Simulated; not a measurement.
# Li3Be2: a trial structure relaxed

Where does this guess for Li3Be2 go when cell and atoms are let free?

Computed with an electronic-structure code (DFT PBE, scalar-relativistic, plane waves, PAW, unless a step's input says otherwise).

## (1) The system as given

The structure is cubic, space group Fd-3m (No. 227). The conventional cell has a = 7.247 Å, b = 7.247 Å, c = 7.247 Å, α = 90.00°, β = 90.00°, γ = 90.00°. Li (site symmetry -3m) has 6 Li at 2.56 Å and 6 Be at 2.56 Å as nearest neighbours. Li (site symmetry -43m) has 4 Be at 1.57 Å as nearest neighbours. Be (site symmetry -3m) has 2 Li at 1.57 Å as nearest neighbours.

Coordinates:

```
CELL_PARAMETERS angstrom
0.00000 3.62353 3.62353
3.62353 0.00000 3.62353
3.62353 3.62353 0.00000
ATOMIC_POSITIONS crystal
Li 0.12500 0.12500 0.12500
Li 0.12500 0.12500 0.62500
Li 0.12500 0.62500 0.12500
Li 0.62500 0.12500 0.12500
Li 0.75000 0.75000 0.75000
Li 0.50000 0.50000 0.50000
Be 0.62500 0.62500 0.62500
Be 0.62500 0.62500 0.12500
Be 0.62500 0.12500 0.62500
Be 0.12500 0.62500 0.62500
```

The cell is invented: random cell by space group and Wyckoff sites (Fd-3m, No. 227). The dimensions are guesses.

## (2) A first look at the guess

input.yaml

```yaml
crystal:
  lattice:
    - [0.0, 3.62353161, 3.62353161]
    - [3.62353161, 0.0, 3.62353161]
    - [3.62353161, 3.62353161, 0.0]
  atoms:
    - { symbol: Li, position: [0.125, 0.125, 0.125] }
    - { symbol: Li, position: [0.125, 0.125, 0.625] }
    - { symbol: Li, position: [0.125, 0.625, 0.125] }
    - { symbol: Li, position: [0.625, 0.125, 0.125] }
    - { symbol: Li, position: [0.75, 0.75, 0.75] }
    - { symbol: Li, position: [0.5, 0.5, 0.5] }
    - { symbol: Be, position: [0.625, 0.625, 0.625] }
    - { symbol: Be, position: [0.625, 0.625, 0.125] }
    - { symbol: Be, position: [0.625, 0.125, 0.625] }
    - { symbol: Be, position: [0.125, 0.625, 0.625] }
basis:
  ecutwfc: 420
kpoints:
  mp_grid: { grid: [4, 4, 4] }
hamiltonian:
  xc: pbe
scf:
  occupations: { method: gaussian, width: 0.1 }
  lower_state_search: "off"
output:
  forces: true
  stress: true
  eigenvalues: true
```

Command:

```sh
dft run input.yaml --threads 1 --pin off --max-ram 2048MiB --backend cpu --events-out ev --progress --plain --runs-dir out
```

Further runs follow: coarse relaxation; relaxation on the finer mesh.

Before running it: what results should come out? Wanted: conventional cell; volume; energy over the elements; gap on the mesh.

The runs gave:

```
                              quantity                                                                      value
symmetry at the end (tolerance 0.05 Å)                                                space group Fd-3m (No. 227)
                     conventional cell  a = 8.993 Å, b = 8.993 Å, c = 8.993 Å, α = 90.00°, β = 90.00°, γ = 90.00°
                                volume                                                              18.19 Å³/atom
              energy over the elements                                                              +1.05 eV/atom
                       gap on the mesh                                                               none (metal)
```

The space group Fd-3m (No. 227) is kept, and the volume per atom grows by 91.1 %. With a positive formation energy it can't be a ground state. No distortion of lower symmetry was tried.

Wall-clock times with 10 atoms in the input, where recorded: PBE single point, 1.7 s; PBE cell relaxation (2 runs), 18 to 31 s each. They ran on one thread of Arm Neoverse V1. The times give a sense of scale, and aren't a controlled comparison. The hosts were shared with other jobs. The program was a development build.
